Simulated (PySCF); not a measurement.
# CH8GeOSi: core binding energies at several levels of theory, part 3 of 3

PySCF 2.14.0. Atoms count from 0. Earlier steps stand in the parts before.

### 10 Core-electron binding energies: SCAN, non-relativistic

What the job is given:

```
{"job": {"kind": "xps", "x2c": false}, "charge": 0, "multiplicity": 1}
C      2.264828     0.390117     0.255823
O      0.873771     0.550889     0.218532
Si    -0.184735    -0.674776    -0.180361
Ge    -2.364351     0.259922    -0.094864
H      2.675134     0.102423    -0.730249
H      2.574353    -0.375851     0.990944
H      2.723983     1.346488     0.548721
H      0.115205    -1.202113    -1.552814
H     -0.048507    -1.822202     0.776644
H     -3.407008    -0.804109    -0.491607
H     -2.484139     1.442430    -1.072957
H     -2.698148     0.757972     1.322824
```

With the program's defaults for keys left out, this is: delta-SCF UKS SCAN, pcX-2 on the ionised atom, pcseg-1 elsewhere, non-relativistic.

The program printed:

```text
ground state, core basis on atom 0 (C), 144 functions
  cycle   1  E = -2484.23464512  |g| = 6.33e-01
  cycle   2  E = -2483.96239282  |g| = 1.31e+00
  cycle   3  E = -2484.31141502  |g| = 1.03e-01
  cycle   4  E = -2484.31339175  |g| = 4.13e-02
  cycle   5  E = -2484.31381254  |g| = 1.24e-02
  cycle   6  E = -2484.31385320  |g| = 2.53e-03
  cycle   7  E = -2484.31385713  |g| = 7.77e-04
  cycle   8  E = -2484.31385252  |g| = 7.41e-05
  E(ground) = -2484.47901939 Eh
hole in C 1s of atom 0
  cycle   1  E = -2473.02172056  |g| = 1.49e+00
  cycle   2  E = -2471.06099290  |g| = 2.33e+00
  cycle   3  E = -2473.36075121  |g| = 6.74e-01
  cycle   4  E = -2473.50067290  |g| = 4.39e-01
  cycle   5  E = -2473.56793007  |g| = 1.09e-01
  cycle   6  E = -2473.57216648  |g| = 2.85e-02
  cycle   7  E = -2473.57267973  |g| = 6.97e-03
  cycle   8  E = -2473.57271966  |g| = 2.56e-03
  cycle   9  E = -2473.57272863  |g| = 1.41e-03
  cycle  10  E = -2473.57272997  |g| = 5.96e-04
  cycle  11  E = -2473.57272890  |g| = 1.68e-04
  E(ion) = -2473.73676336 Eh   <S^2> = 0.7733   hole on atom = 1.000   binding energy = 292.312 eV
ground state, core basis on atom 1 (O), 144 functions
  cycle   1  E = -2484.34391336  |g| = 6.25e-02
  cycle   2  E = -2484.34319398  |g| = 7.41e-02
  cycle   3  E = -2484.34409587  |g| = 2.75e-02
  cycle   4  E = -2484.34421717  |g| = 4.67e-03
  cycle   5  E = -2484.34422381  |g| = 8.34e-04
  cycle   6  E = -2484.34422397  |g| = 1.32e-04
  E(ground) = -2484.50734981 Eh
hole in O 1s of atom 1
  cycle   1  E = -2463.75582809  |g| = 2.22e+00
  cycle   2  E = -2463.20229131  |g| = 2.25e+00
  cycle   3  E = -2464.52378889  |g| = 4.20e-01
  cycle   4  E = -2464.57707594  |g| = 1.11e-01
  cycle   5  E = -2464.58433927  |g| = 3.13e-02
  cycle   6  E = -2464.58506653  |g| = 5.57e-03
  cycle   7  E = -2464.58508127  |g| = 1.91e-03
  cycle   8  E = -2464.58508469  |g| = 7.23e-04
  cycle   9  E = -2464.58508428  |g| = 1.84e-04
  E(ion) = -2464.74884397 Eh   <S^2> = 0.7622   hole on atom = 1.000   binding energy = 537.656 eV
ground state, core basis on atom 2 (Si), 155 functions
  cycle   1  E = -2484.35335261  |g| = 7.18e-02
  cycle   2  E = -2484.35128042  |g| = 1.26e-01
  cycle   3  E = -2484.35419314  |g| = 9.77e-03
  cycle   4  E = -2484.35420984  |g| = 3.93e-03
  cycle   5  E = -2484.35421566  |g| = 5.79e-04
  cycle   6  E = -2484.35421503  |g| = 1.31e-04
  E(ground) = -2484.47971382 Eh
hole in Si 1s of atom 2
  cycle   1  E = -2415.57703308  |g| = 4.32e+00
  cycle   2  E = -2415.40608048  |g| = 2.25e+00
  cycle   3  E = -2416.08531924  |g| = 9.15e-01
  cycle   4  E = -2416.56250063  |g| = 4.06e-01
  cycle   5  E = -2416.60981357  |g| = 2.37e-01
  cycle   6  E = -2416.63488354  |g| = 3.32e-02
  cycle   7  E = -2416.63526777  |g| = 1.25e-02
  cycle   8  E = -2416.63533774  |g| = 4.23e-03
  cycle   9  E = -2416.63534761  |g| = 7.82e-04
  cycle  10  E = -2416.63534649  |g| = 2.03e-04
  E(ion) = -2416.76701129 Eh   <S^2> = 0.7523   hole on atom = 1.000   binding energy = 1842.556 eV
hole in Si 2p of atom 2
  cycle   1  E = -2480.06950424  |g| = 1.23e+00
  cycle   2  E = -2479.77163245  |g| = 1.22e+00
  cycle   3  E = -2480.32845065  |g| = 3.41e-01
  cycle   4  E = -2480.38672370  |g| = 1.75e-01
  cycle   5  E = -2480.39551184  |g| = 7.89e-02
  cycle   6  E = -2480.39870616  |g| = 8.13e-03
  cycle   7  E = -2480.39872694  |g| = 5.02e-03
  cycle   8  E = -2480.39873967  |g| = 7.27e-04
  cycle   9  E = -2480.39873939  |g| = 2.22e-04
  E(ion) = -2480.53455007 Eh   <S^2> = 0.7514   hole on atom = 1.002   binding energy = 107.353 eV
  2p3/2 = 107.114 eV   2p1/2 = 107.732 eV
```

Wall time 23 s (1 thread of Arm Neoverse V1, shared host); peak memory 0.49 GiB.

Binding energies by hole, beside the orbital energy of the ground state; the difference holds orbital relaxation and, for a density functional, its self-interaction error:

| hole | stands for | environment | ΔSCF (eV; 2p as the shell's mean) | −ε (eV) | ⟨S²⟩ |
| --- | --- | --- | --- | --- | --- |
| C1s on C0 | C0 | methyl carbon bonded to O | 292.31 | 275.0 | 0.773 |
| O1s on O1 | O1 | oxygen bonded to C, Si | 537.66 | 516.3 | 0.762 |
| Si1s on Si2 | Si2 | silicon bonded to Ge, O, 2 H | 1842.56 | 1789.7 | 0.752 |
| Si2p on Si2 | Si2 | silicon bonded to Ge, O, 2 H | 107.32 | 96.7 | 0.751 |

With the spin-orbit splitting: Si2 2p3/2 107.11, 2p1/2 107.73 eV. The table gives each 2p level as the mean over the whole 2p shell (two parts 2p3/2, one part 2p1/2), which differs a little from the single hole in the log.

### 11 Outcome

The summary covers parts 1 to 3.

```
                                           quantity                  value
               rotational constants (main isotopes)  11.93, 1.25, 1.17 GHz
                   C1s binding energies, SCAN/pcX-2           C0 292.41 eV
                   O1s binding energies, SCAN/pcX-2           O1 538.03 eV
                  Si1s binding energies, SCAN/pcX-2         Si2 1846.91 eV
                  Si2p binding energies, SCAN/pcX-2          Si2 107.28 eV
                  C1s binding energies, B3LYP/pcX-2           C0 292.48 eV
                  O1s binding energies, B3LYP/pcX-2           O1 537.79 eV
                 Si1s binding energies, B3LYP/pcX-2         Si2 1845.57 eV
                 Si2p binding energies, B3LYP/pcX-2          Si2 107.24 eV
                   C1s binding energies, PBE0/pcX-2           C0 291.87 eV
                   O1s binding energies, PBE0/pcX-2           O1 537.32 eV
                  Si1s binding energies, PBE0/pcX-2         Si2 1844.74 eV
                  Si2p binding energies, PBE0/pcX-2          Si2 106.92 eV
                    C1s binding energies, PBE/pcX-2           C0 291.44 eV
                    O1s binding energies, PBE/pcX-2           O1 537.07 eV
                   Si1s binding energies, PBE/pcX-2         Si2 1843.55 eV
                   Si2p binding energies, PBE/pcX-2          Si2 106.56 eV
                     C1s binding energies, HF/pcX-2           C0 292.43 eV
                     O1s binding energies, HF/pcX-2           O1 537.25 eV
                    Si1s binding energies, HF/pcX-2         Si2 1847.88 eV
                    Si2p binding energies, HF/pcX-2          Si2 106.78 eV
                   C1s binding energies, SCAN/pcX-1           C0 292.42 eV
                   O1s binding energies, SCAN/pcX-1           O1 538.12 eV
                  Si1s binding energies, SCAN/pcX-1         Si2 1847.01 eV
                  Si2p binding energies, SCAN/pcX-1          Si2 107.49 eV
               C1s binding energies, SCAN/def2-TZVP           C0 292.79 eV
               O1s binding energies, SCAN/def2-TZVP           O1 538.72 eV
              Si1s binding energies, SCAN/def2-TZVP         Si2 1850.77 eV
              Si2p binding energies, SCAN/def2-TZVP          Si2 107.55 eV
 C1s binding energies, SCAN/pcX-2, non-relativistic           C0 292.31 eV
 O1s binding energies, SCAN/pcX-2, non-relativistic           O1 537.66 eV
Si1s binding energies, SCAN/pcX-2, non-relativistic         Si2 1842.56 eV
Si2p binding energies, SCAN/pcX-2, non-relativistic          Si2 107.32 eV
```

Single values in the summary come from the first run of each kind that ended normally (SCAN/pcX-2), which need not be the best level. Over 19 steps the energy fell by 0.388 eV; of the close pairs, Si2–Ge3 changed most, 2.268 to 2.373 Å.
